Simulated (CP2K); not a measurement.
**C3H8Si (SMILES CC(C)[SiH]) at PM3**

Aim: the vertical ionisation energy of C3H8Si at PM3, from 2 runs. 

The calculation is run with CP2K 2026.2.

2 further runs of the same task are left out: 2 set aside as unsound or not needed. Runs told in other sessions of the task aren't counted.

**1. Starting point**

C3H8Si: 12 atoms, total charge 0, spin state singlet. SMILES: `CC(C)[SiH]`. The coordinates come from a PBE0-D4/def2-TZVP relaxation. This is one conformer, not always the lowest.

Bond lengths: C1–C2 1.513 Å, C2–C3 1.532 Å, C2–Si4 1.900 Å, C1–H5 1.093 Å, C1–H6 1.093 Å, C1–H7 1.096 Å, C2–H8 1.091 Å, C3–H9 1.089 Å, C3–H10 1.146 Å, C3–H11 1.090 Å, Si4–H12 1.529 Å. Some angles: C1–C2–C3 114.4°, C1–C2–Si4 122.7°, C3–C2–Si4 84.0°, C1–C2–H8 111.2°, C3–C2–H8 110.2°, Si4–C2–H8 111.4°, C2–C1–H5 111.1°, C2–C1–H6 110.7°, C2–C1–H7 112.0°, C2–C3–H9 112.0°.

**2. The energy at PM3**

File gas.inp:

```
&GLOBAL
   PROJECT gas
   RUN_TYPE ENERGY
   PRINT_LEVEL MEDIUM
&END

&FORCE_EVAL
   METHOD QS
   &DFT
      CHARGE 0
      MULTIPLICITY 1
      &QS
         METHOD PM3
         EPS_DEFAULT 1.0E-10
         &SE
            &COULOMB
               CUTOFF [angstrom] 50
               RC_RANGE [angstrom] 0
            &END
            &EXCHANGE
               CUTOFF [angstrom] 50
               RC_RANGE [angstrom] 0
            &END
         &END
      &END
      &POISSON
         PERIODIC NONE
         POISSON_SOLVER ANALYTIC
      &END
      &SCF
         SCF_GUESS ATOMIC
         EPS_SCF 1.0E-06
         MAX_SCF 80
         &DIAGONALIZATION
            ALGORITHM STANDARD
         &END
         &MIXING
            METHOD DIRECT_P_MIXING
            ALPHA 0.4
         &END
      &END
      &PRINT
         &MOMENTS
            PERIODIC F
            REFERENCE COM
            MAX_MOMENT 1
         &END
         &MO ON
            ENERGIES T
            OCCUPATION_NUMBERS T
            NDIGITS 6
            &EACH
               QS_SCF 0
            &END
            ADD_LAST NUMERIC
         &END
         &HIRSHFELD OFF
         &END
      &END
   &END
   &SUBSYS
      &CELL
         ABC [angstrom] 13.7 13 13.7
         PERIODIC NONE
      &END
      &COORD
         C     -0.253100     0.907000    -1.062800
         C      0.097600    -0.436300    -0.460200
         C      0.789900    -0.357500     0.904100
         Si    -1.169000    -1.505700     0.467600
         H     -0.840100     0.787500    -1.976500
         H     -0.850600     1.498900    -0.364400
         H      0.640200     1.486400    -1.322400
         H      0.694200    -1.034400    -1.150400
         H      0.750400     0.645900     1.325000
         H      0.284700    -1.010900     1.698600
         H      1.807500    -0.747500     0.908500
         H     -1.874800    -0.288600     1.067000
      &END
      &TOPOLOGY
         &CENTER_COORDINATES
         &END
      &END
   &END
&END
```

Launch:

```bash
$ OMP_NUM_THREADS=1 cp2k.psmp -i gas.inp -o gas.out
```

What it wrote:

```text
CP2K| version string:                                       CP2K version 2026.2
 CP2K| Input file name                                                   gas.inp

 GLOBAL| Basis set file name                                           BASIS_SET
 GLOBAL| Potential file name                                           POTENTIAL
 GLOBAL| Coordinate file name                                      __STD_INPUT__
 GLOBAL| Method name                                                        CP2K
 GLOBAL| Project name                                                        gas
 GLOBAL| Run type                                                         ENERGY
 GLOBAL| FFT library                                                       FFTW3
 GLOBAL| Diagonalization library                                       ScaLAPACK
 GLOBAL| Global print level                                               MEDIUM
 GLOBAL| Total number of message passing processes                             1
 GLOBAL| Number of threads for this process                                    1
 GLOBAL| CPU model name                                                  UNKNOWN

 CELL| Volume [angstrom^3]:                                          2439.970000
 CELL| Vector a [angstrom]:      13.700     0.000     0.000   |a| =    13.700000
 CELL| Vector b [angstrom]:       0.000    13.000     0.000   |b| =    13.000000
 CELL| Vector c [angstrom]:       0.000     0.000    13.700   |c| =    13.700000
 CELL| Angle (b,c), alpha [degree]:                                    90.000000
 CELL| Angle (a,c), beta  [degree]:                                    90.000000
 CELL| Angle (a,b), gamma [degree]:                                    90.000000
 CELL| Numerically orthorhombic:                                             YES
 CELL| Periodicity                                                          NONE

 GENERATE|  Preliminary Number of Bonds generated:                             0
 GENERATE|  Achieved consistency in connectivity generation.

                                   2008 - 2015

 SEMIEMPIRICAL|                             Coulomb Integral cutoff/taper values
 SEMIEMPIRICAL| Cutoff [a.u.]                                             94.486
 SEMIEMPIRICAL| Taper  [a.u.]                                             94.486
 SEMIEMPIRICAL| Range  [a.u.]                                              0.000

 SEMIEMPIRICAL|                            Exchange Integral cutoff/taper values
 SEMIEMPIRICAL| Cutoff [a.u.]                                             94.486
 SEMIEMPIRICAL| Taper  [a.u.]                                             94.486
 SEMIEMPIRICAL| Range  [a.u.]                                              0.000

 ATOMIC KIND INFORMATION

  1. Atomic kind: C                                     Number of atoms:       3

     Orbital Basis Set                                             Carbon_STO-6G

       Number of orbital shell sets:                                           2
       Number of orbital shells:                                               2
       Number of primitive Cartesian functions:                               12
       Number of Cartesian basis functions:                                    4
       Number of spherical basis functions:                                    4
       Norm type:                                                              2

     AE Potential information for                                         Carbon
       Gaussian exponent of the core charge distribution:               3.373250
       Electronic configuration (s p d ...):                       2   2   0   0

  2. Atomic kind: Si                                    Number of atoms:       1

     Orbital Basis Set                                            Silicon_STO-6G

       Number of orbital shell sets:                                           2
       Number of orbital shells:                                               2
       Number of primitive Cartesian functions:                               12
       Number of Cartesian basis functions:                                    4
       Number of spherical basis functions:                                    4
       Norm type:                                                              2

     AE Potential information for                                        Silicon
       Gaussian exponent of the core charge distribution:               1.623245
       Electronic configuration (s p d ...):                       2   2   0   0

  3. Atomic kind: H                                     Number of atoms:       8

     Orbital Basis Set                                           Hydrogen_STO-6G

       Number of orbital shell sets:                                           1
       Number of orbital shells:                                               1
       Number of primitive Cartesian functions:                                6
       Number of Cartesian basis functions:                                    1
       Number of spherical basis functions:                                    1
       Norm type:                                                              2

     AE Potential information for                                       Hydrogen
       Gaussian exponent of the core charge distribution:              12.500000
       Electronic configuration (s p d ...):                       1   0   0   0

 MOLECULE KIND INFORMATION

 All atoms are their own molecule, skipping detailed information

 TOTAL NUMBERS AND MAXIMUM NUMBERS

  Total number of            - Atomic kinds:                                   3
                             - Atoms:                                         12
                             - Shell sets:                                    16
                             - Shells:                                        16
                             - Primitive Cartesian functions:                 96
                             - Cartesian basis functions:                     24
                             - Spherical basis functions:                     24

  Maximum angular momentum of the orbital basis functions:                     1

 MODULE QUICKSTEP: ATOMIC COORDINATES IN ANGSTROM

   Atom Kind Element         X             Y             Z       Z(eff)     Mass
      1    1 C     6      6.630550      7.410400      5.926150   4.0000  12.0107
      2    1 C     6      6.981250      6.067100      6.528750   4.0000  12.0107
      3    1 C     6      7.673550      6.145900      7.893050   4.0000  12.0107
      4    2 Si   14      5.714650      4.997700      7.456550   4.0000  28.0855
      5    3 H     1      6.043550      7.290900      5.012450   1.0000   1.0079
      6    3 H     1      6.033050      8.002300      6.624550   1.0000   1.0079
      7    3 H     1      7.523850      7.989800      5.666550   1.0000   1.0079
      8    3 H     1      7.577850      5.469000      5.838550   1.0000   1.0079
      9    3 H     1      7.634050      7.149300      8.313950   1.0000   1.0079
     10    3 H     1      7.168350      5.492500      8.687550   1.0000   1.0079
     11    3 H     1      8.691150      5.755900      7.897450   1.0000   1.0079
     12    3 H     1      5.008850      6.214800      8.055950   1.0000   1.0079

 SCF PARAMETERS         Density guess:                                    ATOMIC
                        --------------------------------------------------------
                        max_scf:                                              80
                        max_scf_history:                                       0
                        max_diis:                                              4
                        --------------------------------------------------------
                        eps_scf:                                        1.00E-06
                        eps_scf_history:                                0.00E+00
                        eps_diis:                                       1.00E-01
                        eps_eigval:                                     1.00E-05
                        --------------------------------------------------------
                        level_shift [a.u.]:                             0.000000
                        --------------------------------------------------------
                        Mixing method:                           DIRECT_P_MIXING
                        --------------------------------------------------------
                        No outer SCF

 PW_GRID| Information for grid number                                          1
 PW_GRID| Cutoff [a.u.]                                                      1.0
 PW_GRID| spherical cutoff:                                                   NO
 PW_GRID|   Bounds   1             -6       5                Points:          12
 PW_GRID|   Bounds   2             -6       5                Points:          12
 PW_GRID|   Bounds   3             -6       5                Points:          12
 PW_GRID| Volume element (a.u.^3)   9.529         Volume (a.u.^3)     16465.7339
 PW_GRID| Grid span                                                    FULLSPACE

 POISSON| Solver                                                        ANALYTIC
 POISSON| Periodicity                                                       NONE

 Extrapolation method: initial_guess

 Number of electrons:                                                         24
 Number of occupied orbitals:                                                 12
 Number of molecular orbitals:                                                12

 Number of orbital functions:                                                 24
 Number of independent orbital functions:                                     24

 SCF WAVEFUNCTION OPTIMIZATION

  Step     Update method      Time    Convergence         Total energy    Change
  ------------------------------------------------------------------------------
     1 P_Mix/Diag. 0.40E+00    0.0     0.80150513       -13.5780321336 -1.36E+01
     2 P_Mix/Diag. 0.40E+00    0.0     0.47081943       -15.6944999335 -2.12E+00
     3 P_Mix/Diag. 0.40E+00    0.0     0.28694514       -17.2994346979 -1.60E+00
     4 P_Mix/Diag. 0.40E+00    0.0     0.17501771       -18.3848970121 -1.09E+00
     5 P_Mix/Diag. 0.40E+00    0.0     0.10693200       -19.0809273858 -6.96E-01
     6 P_Mix/Diag. 0.40E+00    0.0     0.06551244       -19.5149434537 -4.34E-01
     7 DIIS/Diag.  0.26E-02    0.0     0.05036872       -19.7813972355 -2.66E-01
     8 DIIS/Diag.  0.24E-03    0.0     0.00126631       -20.1902433187 -4.09E-01
     9 DIIS/Diag.  0.36E-03    0.0     0.00667076       -20.1902412545  2.06E-06
    10 DIIS/Diag.  0.17E-02    0.0     0.00661814       -20.1901814817  5.98E-05
    11 DIIS/Diag.  0.12E-02    0.0     0.00434931       -20.1902239495 -4.25E-05
    12 DIIS/Diag.  0.19E-04    0.0     0.00008428       -20.1902444579 -2.05E-05
    13 DIIS/Diag.  0.79E-05    0.0     0.00004617       -20.1902444702 -1.23E-08
    14 DIIS/Diag.  0.27E-05    0.0     0.00001495       -20.1902444727 -2.42E-09
    15 DIIS/Diag.  0.55E-06    0.0     0.00000369       -20.1902444728 -1.89E-10
    16 DIIS/Diag.  0.12E-06    0.0     0.00000081       -20.1902444728 -9.88E-12

  *** SCF run converged in    16 steps ***

  Core-core repulsion energy [eV]:                           1460.09649154114572
  Core Hamiltonian energy [eV]:                              -797.01459692650781
  Two-electron integral energy [eV]:                        -2424.97277424611593
  Electronic energy [eV]:                                   -2009.50098404956611

  Total energy [eV]:                                         -549.40449250842016

  Atomic reference energy [eV]:                               551.07109248570373
  Heat of formation [kcal/mol]:                                38.43271153780723

 MO| EIGENVALUES AND OCCUPATION NUMBERS
 MO|
 MO|  Index      Eigenvalue [a.u.]        Eigenvalue [eV]             Occupation
 MO|      1              -1.348809             -36.702966               2.000000
 MO|      2              -1.029431             -28.012255               2.000000
 MO|      3              -0.766735             -20.863911               2.000000
 MO|      4              -0.619143             -16.847728               2.000000
 MO|      5              -0.583452             -15.876535               2.000000
 MO|      6              -0.538272             -14.647129               2.000000
 MO|      7              -0.505965             -13.768012               2.000000
 MO|      8              -0.476685             -12.971263               2.000000
 MO|      9              -0.455275             -12.388653               2.000000
 MO|     10              -0.442957             -12.053464               2.000000
 MO|     11              -0.367732             -10.006487               2.000000
 MO|     12              -0.296595              -8.070770               2.000000
 MO| Sum:                                                              24.000000
 MO| E(Fermi):           -0.296595 a.u.         -8.070770 eV

 POPULATION ANALYSIS

  # Atom   Element   Kind        Atomic population                    Net charge
       1      C         1                 4.060364                     -0.060364
       2      C         1                 4.343012                     -0.343012
       3      C         1                 4.052181                     -0.052181
       4      Si        2                 3.677110                      0.322890
       5      H         3                 0.963530                      0.036470
       6      H         3                 0.963308                      0.036692
       7      H         3                 0.973337                      0.026663
       8      H         3                 0.905459                      0.094541
       9      H         3                 0.940565                      0.059435
      10      H         3                 0.956391                      0.043609
      11      H         3                 0.945692                      0.054308
      12      H         3                 1.219051                     -0.219051
 # Total charge                          24.000000                     -0.000000

 SE_DIPOLE| Dipole type                                             non-periodic
 SE_DIPOLE| Moment [a.u.]          -0.60868718      -0.65871553      -0.15175536
 SE_DIPOLE| Moment [Debye]         -1.54712835      -1.67428771      -0.38572362
 SE_DIPOLE| Derivative [a.u.]       0.00000000       0.00000000       0.00000000

 ENERGY| Total FORCE_EVAL ( QS ) energy [hartree]            -20.190244472849436

 MEMORY| Estimated peak process memory [MiB]                                 138

 -------------------------------------------------------------------------------
 ----                             MULTIGRID INFO                            ----
 -------------------------------------------------------------------------------
 total grid count     :           930              cutoff [a.u.]            1.00

 -------------------------------------------------------------------------------
 -                                                                             -
 -                                T I M I N G                                  -
 -                                                                             -
 -------------------------------------------------------------------------------
 SUBROUTINE                       CALLS  ASD         SELF TIME        TOTAL TIME
                                MAXIMUM       AVERAGE  MAXIMUM  AVERAGE  MAXIMUM
 CP2K                                 1  1.0    0.003    0.003    0.031    0.031
 qs_energies                          1  2.0    0.000    0.000    0.025    0.025
 scf_env_do_scf                       1  3.0    0.000    0.000    0.023    0.023
 scf_env_do_scf_inner_loop           16  4.0    0.001    0.001    0.023    0.023
 qs_scf_new_mos                      16  5.0    0.000    0.000    0.015    0.015
 calculate_dm_sparse                 16  6.0    0.000    0.000    0.008    0.008
 cp_dbcsr_plus_fm_fm_t               16  7.0    0.000    0.000    0.008    0.008
 dbcsr_multiply_generic              16  8.0    0.001    0.001    0.006    0.006
 qs_ks_update_qs_env                 16  5.0    0.000    0.000    0.006    0.006
 rebuild_ks_matrix                   16  6.0    0.000    0.000    0.005    0.005
 build_se_fock_matrix                16  7.0    0.000    0.000    0.005    0.005
 build_fock_matrix_coulomb           16  8.0    0.001    0.001    0.004    0.004
 qs_init_subsys                       1  2.0    0.000    0.000    0.003    0.003
 make_m2s                            32  9.0    0.000    0.000    0.002    0.002
 qs_diis_b_step                      15  6.0    0.000    0.000    0.002    0.002
 -------------------------------------------------------------------------------

 -------------------------------------------------------------------------------
```

Run time: 0.28 s. Hardware: 1 thread of Arm Neoverse V1, shared host.

[end of part 1 of 2]
